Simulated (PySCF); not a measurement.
# C5H10N2Si: runs on many settings

Which settings matter for C5H10N2Si (`N#C[C@H]1CCN([SiH3])C1`)?

Computed with PySCF 2.14.0, with density-fitted response routines of our own, on a single molecule, in the gas phase or a continuum. Atoms are numbered from 0 throughout.

### 1 The starting structure

18 atoms, charge 0, multiplicity 1; geometry from: GFN2-xTB.

Bonds of the start (Å): N0–C1 1.14, C1–C2 1.44, C2–C3 1.55, C3–C4 1.53, C4–N5 1.44, N5–Si6 1.71, N5–C7 1.44, C7–C2 1.55, C2–H8 1.09, C3–H9 1.09, C3–H10 1.09, C4–H11 1.10, C4–H12 1.09, Si6–H13 1.47, Si6–H14 1.46, Si6–H15 1.46, C7–H16 1.09, C7–H17 1.10.

### 2 Nuclear shieldings: BHandHLYP/IGLO-II

What the job is given:

```
{"job": {"kind": "nmr", "xc": "BHandHLYP", "basis": "IGLO-II", "pop": false, "grid": 1}, "charge": 0, "multiplicity": 1}
N      3.593286    -0.645238    -0.645911
C      2.657631    -0.250065    -0.120539
C      1.463471     0.246956     0.511368
C      0.828269     1.385887    -0.319203
C     -0.422752     0.732994    -0.912202
N     -0.831607    -0.195112     0.111072
Si    -2.415387    -0.816648     0.322678
C      0.367090    -0.849678     0.564346
H      1.724326     0.591133     1.515812
H      1.504241     1.762921    -1.085474
H      0.546342     2.208864     0.336407
H     -0.164823     0.210728    -1.846129
H     -1.217624     1.447604    -1.121049
H     -2.791628    -1.897010    -0.603698
H     -2.430394    -1.328639     1.692555
H     -3.295286     0.332159     0.116909
H      0.224948    -1.247981     1.569183
H      0.651140    -1.682557    -0.097782
```

Method: GIAO BHandHLYP/IGLO-II NMR shielding, non-relativistic, gas phase.

Command:

```sh
> OMP_NUM_THREADS=1 python probes_run.py task.json out
```

One launch serves the whole session: the jobs run in the order shown.

Output:

```text
final grid: 67272 points
cycle   1  E = -595.3356571788  dE =  1.293e+00  |g| = 5.342e-01  |ddm| = 3.318e+00
cycle   2  E = -595.2783561704  dE =  5.730e-02  |g| = 7.902e-01  |ddm| = 8.539e-01
cycle   3  E = -595.4068407413  dE = -1.285e-01  |g| = 8.078e-02  |ddm| = 5.160e-01
cycle   4  E = -595.4078214790  dE = -9.807e-04  |g| = 5.356e-02  |ddm| = 8.241e-02
cycle   5  E = -595.4083733651  dE = -5.519e-04  |g| = 8.654e-03  |ddm| = 4.187e-02
cycle   6  E = -595.4083886592  dE = -1.529e-05  |g| = 2.283e-03  |ddm| = 9.320e-03
cycle   7  E = -595.4083898220  dE = -1.163e-06  |g| = 6.614e-04  |ddm| = 2.430e-03
cycle   8  E = -595.4083899171  dE = -9.516e-08  |g| = 2.065e-04  |ddm| = 6.520e-04
cycle   9  E = -595.4083899266  dE = -9.415e-09  |g| = 4.548e-05  |ddm| = 2.191e-04
cycle  10  E = -595.4083899271  dE = -4.957e-10  |g| = 1.102e-05  |ddm| = 5.243e-05
converged SCF energy = -595.4083899271

GIAO shielding tensors (ppm)
atom      isotropic    diamagn.    paramagn.     s11        s22        s33       span
  0 N      -27.390     338.336    -365.726   -189.816   -177.512    285.157    474.972
  1 C       61.571     260.699    -199.129    -61.541    -52.960    299.213    360.754
  2 C      163.114     245.134     -82.020    138.054    172.424    178.864     40.810
  3 C      151.913     243.168     -91.255    123.194    165.108    167.438     44.244
  4 C      138.081     242.001    -103.920    108.134    133.416    172.692     64.558
  5 N      228.199     322.873     -94.674    178.992    244.608    260.996     82.004
  6 Si     414.926     881.793    -466.867    381.177    381.890    481.710    100.533
  7 C      132.516     240.756    -108.239    100.639    131.324    165.586     64.947
  8 H       29.614      28.950       0.665     25.717     26.859     36.266     10.549
  9 H       30.331      30.232       0.099     25.705     28.751     36.539     10.834
 10 H       30.304      30.593      -0.289     25.196     28.414     37.301     12.105
 11 H       29.409      31.049      -1.640     24.255     28.184     35.788     11.532
 12 H       29.182      31.158      -1.976     24.211     28.054     35.281     11.070
 13 H       27.472      29.696      -2.224     23.966     25.060     33.391      9.425
 14 H       27.580      30.270      -2.690     23.932     26.103     32.704      8.772
 15 H       27.543      30.247      -2.704     23.827     26.064     32.738      8.910
 16 H       28.848      31.161      -2.313     23.946     28.510     34.088     10.142
 17 H       29.314      31.392      -2.078     23.570     29.434     34.937     11.367
```

It took 27 s on 1 thread of Arm Neoverse V1, shared host; peak memory 1 GiB.

The references, computed at this level on geometries of the same kind, shield at (ppm): 1H TMS 32.33, 13C TMS 189.0, 29Si TMS 357.6, 15N NH3 266.0. Their shielding less the atom's gives the shift. The references are single molecules in the gas phase, so shifts against H2O, NH3, PH3, H3PO4 or CFCl3 are not on the usual liquid scales and can be off by tens of ppm. Atoms listed in one row are averaged.

| atoms | environment | σ (ppm) | δ (ppm) |
| --- | --- | --- | --- |
| C1 | nitrile carbon | 61.6 | 127.4 |
| C7 | sp3 CH2 bonded to N | 132.5 | 56.5 |
| C4 | sp3 CH2 bonded to N | 138.1 | 50.9 |
| C3 | sp3 CH2 in a ring | 151.9 | 37.1 |
| C2 | sp3 CH α to a nitrile | 163.1 | 25.9 |
| H13, H14, H15 | hydrogen on a silicon bonded to N | 27.53 | 4.80 |
| H16 | hydrogen on an sp3 CH2 bonded to N | 28.85 | 3.48 |
| H12 | hydrogen on an sp3 CH2 bonded to N | 29.18 | 3.15 |
| H17 | hydrogen on an sp3 CH2 bonded to N | 29.31 | 3.02 |
| H11 | hydrogen on an sp3 CH2 bonded to N | 29.41 | 2.92 |
| H8 | hydrogen on an sp3 CH α to a nitrile | 29.61 | 2.71 |
| H10 | hydrogen on an sp3 CH2 in a ring | 30.30 | 2.03 |
| H9 | hydrogen on an sp3 CH2 in a ring | 30.33 | 2.00 |
| N0 | nitrile nitrogen | -27.4 | 293.4 |
| N5 | nitrogen bonded to 2 C, Si, in a 5-membered ring | 228.2 | 37.8 |
| Si6 | silicon bonded to N, 3 H | 414.9 | -57.3 |

Ring of atoms C2, C3, C4, N5, C7: NICS(0) -7.7, NICS(1) -3.8, NICS(1)zz -5.1 ppm (means of both faces).

### 3 J couplings: BHandHLYP/6-311G** in chloroform

Same as in step 2 but for these lines:

```diff
@@ -1,2 +1,2 @@
-{"job": {"kind": "nmr", "xc": "BHandHLYP", "basis": "IGLO-II", "pop": false, "grid": 1}, "charge": 0, "multiplicity": 1}
+{"job": {"kind": "j", "xc": "BHandHLYP", "basis": "6-311G**", "solvent": "chloroform", "scf": {"damp": 0.2}, "grid": 3}, "charge": 0, "multiplicity": 1}
 N      3.593286    -0.645238    -0.645911
```

With the program's defaults for keys left out, this is: BHandHLYP/6-311G** indirect spin-spin coupling, non-relativistic, IEF-PCM chloroform.

Output:

```text
damping 0.20 in the first 6 cycles
final grid: 215656 points
cycle   1  E = -595.3699075275  dE =  1.293e+00  |g| = 5.008e-01  |ddm| = 3.470e+00
cycle   2  E = -595.3834129323  dE = -1.351e-02  |g| = 4.940e-01  |ddm| = 8.026e-01
cycle   3  E = -595.3789988240  dE =  4.414e-03  |g| = 5.206e-01  |ddm| = 6.798e-01
cycle   4  E = -595.3696218609  dE =  9.377e-03  |g| = 5.578e-01  |ddm| = 7.295e-01
cycle   5  E = -595.3603607070  dE =  9.261e-03  |g| = 6.045e-01  |ddm| = 7.735e-01
cycle   6  E = -595.2413203709  dE =  1.190e-01  |g| = 9.531e-01  |ddm| = 1.116e+00
cycle   7  E = -594.9891401843  dE =  2.522e-01  |g| = 1.491e+00  |ddm| = 1.573e+00
cycle   8  E = -595.4334267394  dE = -4.443e-01  |g| = 5.546e-02  |ddm| = 8.431e-01
cycle   9  E = -595.4340467174  dE = -6.200e-04  |g| = 1.672e-02  |ddm| = 5.910e-02
cycle  10  E = -595.4341043190  dE = -5.760e-05  |g| = 5.446e-03  |ddm| = 1.797e-02
cycle  11  E = -595.4341101179  dE = -5.799e-06  |g| = 1.288e-03  |ddm| = 5.270e-03
cycle  12  E = -595.4341104731  dE = -3.552e-07  |g| = 1.415e-04  |ddm| = 1.514e-03
cycle  13  E = -595.4341104787  dE = -5.573e-09  |g| = 6.280e-05  |ddm| = 3.458e-04
cycle  14  E = -595.4341104796  dE = -9.181e-10  |g| = 1.304e-05  |ddm| = 6.089e-05
converged SCF energy = -595.4341104796

Indirect spin-spin couplings (Hz)
  i      j    bonds     total        FC       PSO       DSO        SD
  0 N    1 C    1    -31.632   -23.824    -1.035    -0.013    -6.760
  0 N    2 C    2      2.124     1.763     0.402     0.059    -0.100
  0 N    3 C    3     -0.985    -0.930    -0.064     0.024    -0.015
  0 N    7 C    3     -1.126    -1.060    -0.068     0.021    -0.018
  0 N    8 H    3     -1.901    -1.741    -0.394     0.194     0.040
  0 N   10 H    4     -0.158    -0.176    -0.179     0.150     0.047
  1 C    2 C    1     79.124    80.811    -1.991     0.304         -
  1 C    3 C    2     -3.705    -3.603    -0.170     0.068         -
  1 C    4 C    3      0.757     0.731     0.016     0.010         -
  1 C    5 N    3     -1.303    -1.285    -0.023     0.006    -0.001
  1 C    6 Si   4     -0.165    -0.157    -0.041     0.032     0.001
  1 C    7 C    2     -3.138    -3.061    -0.157     0.080         -
  1 C    8 H    2    -11.706   -11.633    -0.140     0.067         -
  1 C    9 H    3      7.740     7.586    -0.217     0.371         -
  1 C   10 H    3      6.831     6.819     0.252    -0.240         -
  1 C   12 H    4     -0.509    -0.501     0.268    -0.276         -
  1 C   16 H    3      2.259     2.230     0.122    -0.093         -
  1 C   17 H    3      7.568     7.388    -0.262     0.442         -
  2 C    3 C    1     41.085    40.878    -0.067     0.274         -
  2 C    4 C    2     -0.622    -0.488    -0.199     0.065         -
  2 C    5 N    2     -3.260    -3.348     0.100    -0.035     0.023
  2 C    6 Si   3     -5.026    -4.978    -0.051     0.044    -0.041
  2 C    7 C    1     41.928    41.707    -0.070     0.292         -
  2 C    8 H    1    149.967   148.292     0.531     1.143         -
  2 C    9 H    2     -3.046    -3.062     0.035    -0.019         -
  2 C   10 H    2     -4.325    -4.314    -0.051     0.040         -
  2 C   11 H    3      2.125     2.146    -0.016    -0.005         -
  2 C   12 H    3      9.028     9.091     0.308    -0.370         -
  2 C   13 H    4      0.572     0.645     0.157    -0.230         -
  2 C   15 H    4      0.284     0.345     0.152    -0.213         -
  2 C   16 H    2     -3.563    -3.563    -0.023     0.022         -
  2 C   17 H    2     -2.381    -2.360    -0.088     0.067         -
  3 C    4 C    1     42.292    42.510    -0.473     0.255         -
  3 C    5 N    2     -2.292    -2.503     0.202    -0.030     0.040
  3 C    6 Si   3     -4.069    -4.009    -0.083     0.049    -0.026
  3 C    7 C    2     -0.925    -0.851    -0.118     0.045         -
  3 C    8 H    2     -6.231    -6.235     0.035    -0.031         -
  3 C    9 H    1    140.536   138.942     0.637     0.957         -
  3 C   10 H    1    143.561   141.949     0.653     0.959         -
  3 C   11 H    2     -2.100    -1.985    -0.095    -0.020         -
  3 C   12 H    2     -3.201    -3.149     0.030    -0.083         -
  3 C   13 H    4      0.543     0.625     0.187    -0.269         -
  3 C   16 H    3      4.812     4.867     0.286    -0.340         -
  3 C   17 H    3      0.523     0.554     0.174    -0.205         -
  4 C    5 N    1    -11.350   -11.019     0.339    -0.131    -0.538
  4 C    6 Si   2     -2.865    -3.135     0.208     0.020     0.042
  4 C    7 C    2      2.392     2.641    -0.290     0.041         -
  4 C    8 H    3      2.886     2.936     0.284    -0.334         -
  4 C    9 H    2     -2.315    -2.285     0.010    -0.040         -
  4 C   10 H    2     -5.482    -5.400    -0.064    -0.018         -
  4 C   11 H    1    142.037   140.559     0.372     1.105         -
  4 C   12 H    1    143.965   142.555     0.345     1.065         -
  4 C   13 H    3     -0.981    -0.893     0.054    -0.142         -
  4 C   14 H    3      5.104     5.310     0.208    -0.414         -
  4 C   15 H    3      1.123     1.121    -0.086     0.088         -
  4 C   16 H    3      7.811     7.906     0.393    -0.488         -
  4 C   17 H    3     -0.189    -0.138    -0.028    -0.023         -
  5 N    6 Si   1     20.183    22.541    -2.702     0.053     0.291
  5 N    7 C    1    -11.893   -11.649     0.414    -0.133    -0.526
  5 N    8 H    3     -0.280    -0.289    -0.037     0.042     0.004
  5 N    9 H    3     -4.814    -4.848    -0.123     0.147     0.011
  5 N   10 H    3     -0.063    -0.097     0.042    -0.023     0.014
  5 N   11 H    2      0.628     0.686    -0.083    -0.017     0.042
  5 N   12 H    2     -1.734    -1.595    -0.097    -0.027    -0.014
  5 N   13 H    2     -3.391    -3.460    -0.011     0.094    -0.014
  5 N   14 H    2     -5.671    -5.775     0.073     0.016     0.017
  5 N   15 H    2     -5.946    -6.052     0.075     0.016     0.015
  5 N   16 H    2     -1.895    -1.780    -0.080    -0.033    -0.001
  5 N   17 H    2      0.392     0.451    -0.082    -0.022     0.045
  6 Si   7 C    2     -3.890    -4.123     0.160     0.017     0.057
  6 Si   8 H    4      0.420     0.414    -0.148     0.169    -0.014
  6 Si   9 H    4     -0.614    -0.591    -0.242     0.250    -0.031
  6 Si  10 H    4      0.363     0.344    -0.108     0.134    -0.008
  6 Si  11 H    3      0.519     0.452    -0.049     0.127    -0.011
  6 Si  12 H    3     -1.833    -1.994     0.132    -0.019     0.049
  6 Si  13 H    1   -194.299  -194.982     0.799    -0.228     0.112
  6 Si  14 H    1   -204.047  -204.688     0.763    -0.246     0.125
  6 Si  15 H    1   -206.510  -207.158     0.773    -0.245     0.120
  6 Si  16 H    3     -1.224    -1.383     0.126    -0.014     0.047
  6 Si  17 H    3      0.334     0.256    -0.009     0.086     0.002
  7 C    8 H    2     -5.755    -5.741    -0.038     0.023         -
  7 C    9 H    3      3.710     3.779     0.261    -0.331         -
  7 C   10 H    3      0.245     0.269     0.177    -0.201         -
  7 C   11 H    3      0.476     0.528    -0.095     0.043         -
  7 C   12 H    3      9.475     9.570     0.404    -0.499         -
  7 C   13 H    3     -1.085    -1.007     0.050    -0.127         -
  7 C   14 H    3      1.212     1.200    -0.096     0.108         -
  7 C   15 H    3      5.473     5.675     0.208    -0.411         -
  7 C   16 H    1    146.187   144.836     0.264     1.087         -
  7 C   17 H    1    145.599   144.209     0.252     1.138         -
  8 H    9 H    3      2.067     2.324     1.304    -1.561         -
  8 H   10 H    3     11.873    11.695    -0.631     0.809         -
  8 H   11 H    4     -0.739    -0.470     1.649    -1.918         -
  8 H   12 H    4     -0.183     0.038     1.301    -1.522         -
  8 H   13 H    5     -0.383    -0.054     0.786    -1.115         -
  8 H   15 H    5     -0.188     0.029     0.537    -0.755         -
  8 H   16 H    3      9.648     9.451    -0.548     0.745         -
  8 H   17 H    3      6.880     7.174     1.742    -2.037         -
  9 H   10 H    2    -14.174   -14.060     1.950    -2.063         -
  9 H   11 H    3      5.916     5.798    -0.333     0.450         -
  9 H   12 H    3      0.540     0.691     0.863    -1.013         -
  9 H   16 H    4     -0.695    -0.421     1.684    -1.958         -
  9 H   17 H    4     -0.539    -0.377     0.838    -1.000         -
 10 H   11 H    3     10.332    10.722     2.077    -2.467         -
 10 H   12 H    3      7.203     7.099    -0.235     0.339         -
 10 H   13 H    5     -0.378     0.009     0.779    -1.166         -
 10 H   14 H    5     -0.208    -0.028     0.348    -0.528         -
 10 H   16 H    4     -0.353    -0.200     0.809    -0.962         -
 10 H   17 H    4     -0.547    -0.277     1.692    -1.963         -
 11 H   12 H    2    -11.335   -11.291     1.755    -1.799         -
 11 H   13 H    4      0.925     0.936    -0.160     0.148         -
 11 H   14 H    4     -0.667    -0.052     1.030    -1.645         -
 11 H   16 H    4     -0.989    -0.684     1.609    -1.915         -
 11 H   17 H    4      0.382     0.189    -0.925     1.118         -
 12 H   15 H    4      0.314    -0.202    -1.193     1.709         -
 12 H   16 H    4      0.422     0.720     1.681    -1.979         -
 12 H   17 H    4     -1.004    -0.706     1.541    -1.839         -
 13 H   14 H    2     12.884    14.070     0.798    -1.984         -
 13 H   15 H    2     13.268    14.469     0.811    -2.012         -
 13 H   17 H    4      1.111     1.074    -0.293     0.330         -
 14 H   15 H    2      3.644     5.065     0.908    -2.328         -
 14 H   16 H    4      0.298    -0.225    -1.217     1.739         -
 15 H   17 H    4     -0.958    -0.311     0.991    -1.637         -
 16 H   17 H    2    -12.090   -12.084     1.617    -1.623         -
```

It took 93 s on 1 thread of Arm Neoverse V1, shared host; peak memory 1.2 GiB.

The basis is not made for couplings: without tight functions at the nuclei these values are rough.

A choice of the couplings up to four bonds, sorted by the number of bonds, with means over like pairs; isotopes 13C, 1H, 15N, 29Si:

```
   pair  bonds  J (Hz)  Fermi contact (Hz)  dihedral (°)
Si6–H13      1  -201.6              -202.3             –
  C2–H8      1   150.0               148.3             –
 C7–H16      1   146.2               144.8             –
 C7–H17      1   145.6               144.2             –
 C4–H12      1   144.0               142.6             –
 C3–H10      1   143.6               141.9             –
 C4–H11      1   142.0               140.6             –
  C3–H9      1   140.5               138.9             –
  C1–C2      1    79.1                80.8             –
 H9–H10      2   -14.2               -14.1             –
H16–H17      2   -12.1               -12.1             –
  C1–H8      2   -11.7               -11.6             –
H11–H12      2   -11.3               -11.3             –
H13–H14      2     9.9                11.2             –
  C3–H8      2    -6.2                -6.2             –
  C7–H8      2    -5.8                -5.7             –
 C4–H10      2    -5.5                -5.4             –
 N5–H13      2    -5.0                -5.1             –
 H8–H10      3    11.9                11.7           -14
H10–H11      3    10.3                10.7           157
 H8–H16      3     9.6                 9.5           -14
 C7–H12      3     9.5                 9.6          -165
 C2–H12      3     9.0                 9.1           153
 C4–H16      3     7.8                 7.9           157
  C1–H9      3     7.7                 7.6           -14
 C1–H17      3     7.6                 7.4           -13
H10–H12      3     7.2                 7.1            35
H12–H17      4    -1.0                -0.7             –
```

The spin-dipole term was solved for some atoms only; pairs without it lack that part.

Quadrupole couplings from the field gradients of the same density:

```
atom  isotope  eQq/h (MHz)     η
  N5      14N       -5.481  0.37
  N0      14N       -4.548  0.01
```

Joined with the shifts from before (BHandHLYP/IGLO-II, unscaled), the couplings predict the line list below for 400 MHz.

1H NMR δ 4.80 (s, 3H), 3.48 (ddd, J = 12.1, 9.6, 1.0 Hz, 1H), 3.15 (m, 1H), 3.02 (ddd, J = 12.1, 6.9, 1.0 Hz, 1H), 2.92 (m, 1H), 2.71 (m, 1H), 2.03 (m, 1H), 2.00 (m, 1H).

### 4 Nuclear shieldings: B3LYP/pcSseg-0

Same as in step 3 but for these lines:

```diff
@@ -1,2 +1,2 @@
-{"job": {"kind": "j", "xc": "BHandHLYP", "basis": "6-311G**", "solvent": "chloroform", "scf": {"damp": 0.2}, "grid": 3}, "charge": 0, "multiplicity": 1}
+{"job": {"kind": "nmr", "xc": "B3LYP", "basis": "pcSseg-0", "pop": false}, "charge": 0, "multiplicity": 1}
 N      3.593286    -0.645238    -0.645911
```

Level: GIAO B3LYP/pcSseg-0 NMR shielding, non-relativistic, gas phase.

Output:

```text
coarse grid: 15384 points
cycle   1  E = -594.4599454861  dE =  9.824e-01  |g| = 4.847e-01  |ddm| = 4.577e+00
cycle   2  E = -594.2866143138  dE =  1.733e-01  |g| = 1.024e+00  |ddm| = 2.510e+00
cycle   3  E = -594.5133528013  dE = -2.267e-01  |g| = 1.390e-01  |ddm| = 1.510e+00
cycle   4  E = -594.5169701890  dE = -3.617e-03  |g| = 5.765e-02  |ddm| = 2.203e-01
cycle   5  E = -594.5176798026  dE = -7.096e-04  |g| = 1.232e-02  |ddm| = 9.438e-02
cycle   6  E = -594.5177152403  dE = -3.544e-05  |g| = 2.818e-03  |ddm| = 2.656e-02
cycle   7  E = -594.5177171077  dE = -1.867e-06  |g| = 6.229e-04  |ddm| = 4.631e-03
final grid: 143672 points
cycle   8  E = -594.5259752947  dE = -1.534e-05  |g| = 3.685e-03  |ddm| = 2.549e-02
cycle   9  E = -594.5259723577  dE =  2.937e-06  |g| = 5.069e-03  |ddm| = 1.098e-02
cycle  10  E = -594.5259783035  dE = -5.946e-06  |g| = 1.530e-03  |ddm| = 7.419e-03
cycle  11  E = -594.5259787865  dE = -4.831e-07  |g| = 2.224e-04  |ddm| = 1.752e-03
cycle  12  E = -594.5259787963  dE = -9.786e-09  |g| = 8.471e-05  |ddm| = 4.451e-04
cycle  13  E = -594.5259787977  dE = -1.390e-09  |g| = 2.446e-05  |ddm| = 1.708e-04
cycle  14  E = -594.5259787978  dE = -1.294e-10  |g| = 4.509e-06  |ddm| = 4.303e-05
converged SCF energy = -594.5259787978

GIAO shielding tensors (ppm)
atom      isotropic    diamagn.    paramagn.     s11        s22        s33       span
  0 N      -35.862     318.126    -353.988   -203.321   -193.259    288.994    492.314
  1 C       56.536     281.441    -224.904    -68.023    -59.977    297.609    365.632
  2 C      160.817     245.929     -85.112    131.535    170.158    180.759     49.224
  3 C      150.928     241.017     -90.089    117.974    165.224    169.586     51.612
  4 C      135.165     240.320    -105.155    100.012    129.232    176.252     76.241
  5 N      242.642     328.199     -85.557    185.797    260.612    281.516     95.720
  6 Si     425.882     878.772    -452.891    370.980    375.705    530.960    159.980
  7 C      129.704     236.522    -106.818     94.044    126.872    168.196     74.152
  8 H       30.646      30.039       0.607     26.224     28.301     37.412     11.188
  9 H       31.392      31.041       0.351     26.465     29.839     37.872     11.407
 10 H       31.009      30.015       0.994     25.664     29.329     38.035     12.372
 11 H       30.428      29.133       1.295     24.899     29.654     36.731     11.832
 12 H       30.489      30.466       0.023     24.621     29.741     37.105     12.485
 13 H       28.428      28.710      -0.281     23.795     26.445     35.045     11.249
 14 H       28.707      29.660      -0.953     24.052     27.165     34.904     10.852
 15 H       28.689      29.761      -1.072     23.973     27.153     34.943     10.970
 16 H       30.028      30.094      -0.066     24.288     30.219     35.577     11.289
 17 H       30.550      29.130       1.420     24.193     31.145     36.312     12.119
```

It took 9.9 s on 1 thread of Arm Neoverse V1, shared host; peak memory 0.59 GiB.

This run: δ C1 134.2, C7 61.0, C4 55.6, C3 39.8, H13 4.74, H16 3.32 ppm (means over like atoms).

(Part 1 of 2 ends here.)
